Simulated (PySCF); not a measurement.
# One shape, several levels: C5H8O2 (methyl cyclopropanecarboxylate)

Wanted: a comparison of 4 runs (HF/STO-3G, HF/3-21G, B3LYP/6-31G*, SCS-MP2/6-31G*) of C5H8O2 (methyl cyclopropanecarboxylate). 

Program for the calculation: PySCF 2.14.0.

1 further run of the same task is left out (set aside as unsound or not needed).

## Step 1: Starting point

C5H8O2 has 15 atoms, charge 0, and is taken as a singlet. As SMILES, `COC(=O)C1CC1`. The C5–H11 distance was set to 1.407 Å, away from the relaxed value.

Bond lengths: C1–O2 1.419 Å, O2–C3 1.344 Å, C3–O4 1.205 Å, C3–C5 1.481 Å, C5–C6 1.509 Å, C5–C7 1.509 Å, C6–C7 1.486 Å, C1–H8 1.087 Å, C1–H9 1.092 Å, C1–H10 1.092 Å, C6–H12 1.079 Å, C6–H13 1.079 Å, C7–H14 1.079 Å, C7–H15 1.079 Å. Some angles: C1–O2–C3 115.8°, O2–C3–O4 123.1°, O2–C3–C5 112.7°, O4–C3–C5 124.3°, C3–C5–C6 120.0°, C3–C5–C7 119.9°, C6–C5–C7 59.0°, C5–C6–C7 60.5°, C5–C7–C6 60.5°, O2–C1–H8 106.3°. A long bond or contact: C5–H11 1.407 Å.

## Step 2: The energy at HF/STO-3G (run 1)

input.py

```python
from pyscf import gto, scf

mol = gto.M(
    atom=[
    ('C', (-0.856686, -0.573012, 2.472437)),
    ('O', (-0.504636, 0.066998, 1.256197)),
    ('C', (0.016064, -0.728612, 0.306597)),
    ('O', (0.180674, -1.913112, 0.458027)),
    ('C', (0.360244, 0.009308, -0.930423)),
    ('C', (-0.492946, 1.171178, -1.376903)),
    ('C', (0.869824, 1.427218, -0.843263)),
    ('H', (-1.245476, 0.204758, 3.124717)),
    ('H', (0.019574, -1.047402, 2.919347)),
    ('H', (-1.614376, -1.338742, 2.293367)),
    ('H', (0.904500, -0.833460, -1.916350)),
    ('H', (-1.337466, 1.428148, -0.757093)),
    ('H', (-0.668936, 1.277168, -2.436453)),
    ('H', (0.956404, 1.858708, 0.141477)),
    ('H', (1.654764, 1.713818, -1.526173)),
],
    basis='sto-3g',
    max_memory=1860,
    verbose=4,
)

hf = scf.RHF(mol)
hf.conv_tol = 1e-10
hf.kernel()
if not hf.converged:
    hf = hf.newton().run(hf.mo_coeff, hf.mo_occ)

etot = hf.e_tot
print('E = %.10f Eh' % etot)
```

Run with:

```bash
$ OMP_NUM_THREADS=1 python input.py
```

Standard output:

```text
PySCF version 2.14.0

[... 71 lines left out ...]
converged SCF energy = -339.27309690157
E = -339.2730969016 Eh
```

It took 1.7 s on 1 thread of Intel Xeon at 2.70GHz, shared host; peak memory 0.1 GiB.

## Step 3: The energy at HF/3-21G (run 2)

start.xyz

```xyz
15
C5H8O2
C     -0.856686    -0.573012     2.472437
O     -0.504636     0.066998     1.256197
C      0.016064    -0.728612     0.306597
O      0.180674    -1.913112     0.458027
C      0.360244     0.009308    -0.930423
C     -0.492946     1.171178    -1.376903
C      0.869824     1.427218    -0.843263
H     -1.245476     0.204758     3.124717
H      0.019574    -1.047402     2.919347
H     -1.614376    -1.338742     2.293367
H      0.904500    -0.833460    -1.916350
H     -1.337466     1.428148    -0.757093
H     -0.668936     1.277168    -2.436453
H      0.956404     1.858708     0.141477
H      1.654764     1.713818    -1.526173
```

job.py

```python
from pyscf import gto

system = gto.M(
    atom='start.xyz',
    verbose=4,
    max_memory=1860,
    basis='3-21g',
)

mf = system.RHF()
mf.conv_tol = 1e-10
mf.kernel()
if not mf.converged:
    mf = mf.newton().run(mf.mo_coeff, mf.mo_occ)

energy = mf.e_tot
print('E = %.10f Eh' % energy)
```

Run with:

```bash
$ OMP_NUM_THREADS=1 python job.py
```

Standard output:

```text
PySCF version 2.14.0

[... 73 lines left out ...]
converged SCF energy = -341.736520484694
E = -341.7365204847 Eh
```

Wall time 1.8 s (1 thread of Intel Xeon at 2.70GHz, shared host); peak memory 0.16 GiB.

## Step 4: The energy at B3LYP/6-31G(d) (spherical functions) (run 3)

run.py

```python
from pyscf import gto, dft

molecule = gto.M(
    atom='''
C       -0.856686      -0.573012       2.472437
O       -0.504636       0.066998       1.256197
C        0.016064      -0.728612       0.306597
O        0.180674      -1.913112       0.458027
C        0.360244       0.009308      -0.930423
C       -0.492946       1.171178      -1.376903
C        0.869824       1.427218      -0.843263
H       -1.245476       0.204758       3.124717
H        0.019574      -1.047402       2.919347
H       -1.614376      -1.338742       2.293367
H        0.904500      -0.833460      -1.916350
H       -1.337466       1.428148      -0.757093
H       -0.668936       1.277168      -2.436453
H        0.956404       1.858708       0.141477
H        1.654764       1.713818      -1.526173
''',
    max_memory=1860,
    spin=0,
    verbose=3,
    basis='6-31g*',
    charge=0,
)

ks = dft.RKS(molecule)
ks.xc = 'b3lyp'
ks.grids.level = 5
ks.conv_tol = 1e-10
ks.kernel()
if not ks.converged:
    ks = ks.newton().run(ks.mo_coeff, ks.mo_occ)

e_final = ks.e_tot
print('E(%s) = %.9f' % ('B3LYP', e_final))
```

Run with:

```bash
$ OMP_NUM_THREADS=1 python run.py
```

Standard output:

```text
converged SCF energy = -345.728917793802
E(B3LYP) = -345.728917794
```

Run time: 52 s. Hardware: 1 thread of Intel Xeon at 2.70GHz, shared host; peak memory 0.64 GiB.

## Step 5: The energy at SCS-MP2/6-31G(d) (spherical functions) (run 4)

geometry.xyz

```xyz
15
C5H8O2
C     -0.856686    -0.573012     2.472437
O     -0.504636     0.066998     1.256197
C      0.016064    -0.728612     0.306597
O      0.180674    -1.913112     0.458027
C      0.360244     0.009308    -0.930423
C     -0.492946     1.171178    -1.376903
C      0.869824     1.427218    -0.843263
H     -1.245476     0.204758     3.124717
H      0.019574    -1.047402     2.919347
H     -1.614376    -1.338742     2.293367
H      0.904500    -0.833460    -1.916350
H     -1.337466     1.428148    -0.757093
H     -0.668936     1.277168    -2.436453
H      0.956404     1.858708     0.141477
H      1.654764     1.713818    -1.526173
```

job.py

```python
from pyscf import gto, scf, mp

system = gto.M(
    atom='geometry.xyz',
    max_memory=1860,
    spin=0,
    verbose=3,
    basis='6-31g*',
)

mf = scf.RHF(system)
mf.conv_tol = 1e-10
mf.kernel()
if not mf.converged:
    mf = mf.newton().run(mf.mo_coeff, mf.mo_occ)

pt = mp.MP2(mf, frozen=7).run()
etot = mf.e_tot + 1.2 * pt.e_corr_os + pt.e_corr_ss / 3
print('E = %.10f Eh' % etot)
```

Run with:

```bash
$ OMP_NUM_THREADS=1 python job.py
```

Standard output:

```text
converged SCF energy = -343.659038842661
E(RMP2) = -344.646407386851  E_corr = -0.987368544189448
E(SCS-RMP2) = -344.62129110452  E_corr = -0.9622522618584
E = -344.6212911045 Eh
```

Wall time 5.7 s (1 thread of Intel Xeon at 2.70GHz, shared host); peak memory 0.39 GiB.

## Step 6: The series

| run | level | integration grid | frozen core orbitals | energy (Eh) | dipole moment (D) of the reference | HOMO energy (eV) | LUMO energy (eV) | wall time |
| --- | --- | --- | --- | --- | --- | --- | --- | --- |
| 1 | HF/STO-3G | – | – | -339.273097 | 1.30 | -8.96 | 8.32 | 1.7 s |
| 2 | HF/3-21G | – | – | -341.736520 | 2.27 | -11.36 | 5.03 | 1.8 s |
| 3 | B3LYP/6-31G* (spherical functions) | 5 | – | -345.728918 | 2.29 | -7.10 | 0.47 | 52 s |
| 4 | SCS-MP2/6-31G* (spherical functions) | – | 7 | -344.621291 | 2.58 | -11.41 | 5.05 | 5.7 s |

## Step 7: Outcome

```
                                          quantity          value
                               run 4: total energy  -344.62129 Eh
       run 4: dipole moment (Hartree–Fock density)         2.58 D
        run 4: HOMO energy (Hartree–Fock orbitals)      -11.41 eV
        run 4: LUMO energy (Hartree–Fock orbitals)        5.05 eV
      run 4: HOMO–LUMO gap (Hartree–Fock orbitals)       16.47 eV
run 4: correlation energy (7 core orbitals frozen)     -962.3 mEh
```

In words: Over runs 1, 2, 3 the dipole moment (its size) runs from 1.30 D (HF/STO-3G) to 2.29 D (B3LYP/6-31G*). The two ends differ in method and basis. Over runs 1, 2, 3 the HOMO–LUMO gap runs from 7.57 eV (B3LYP/6-31G*) to 17.28 eV (HF/STO-3G). In run 1 the basis is minimal, so the values are rough. All runs together took 61 s, the longest 52 s.
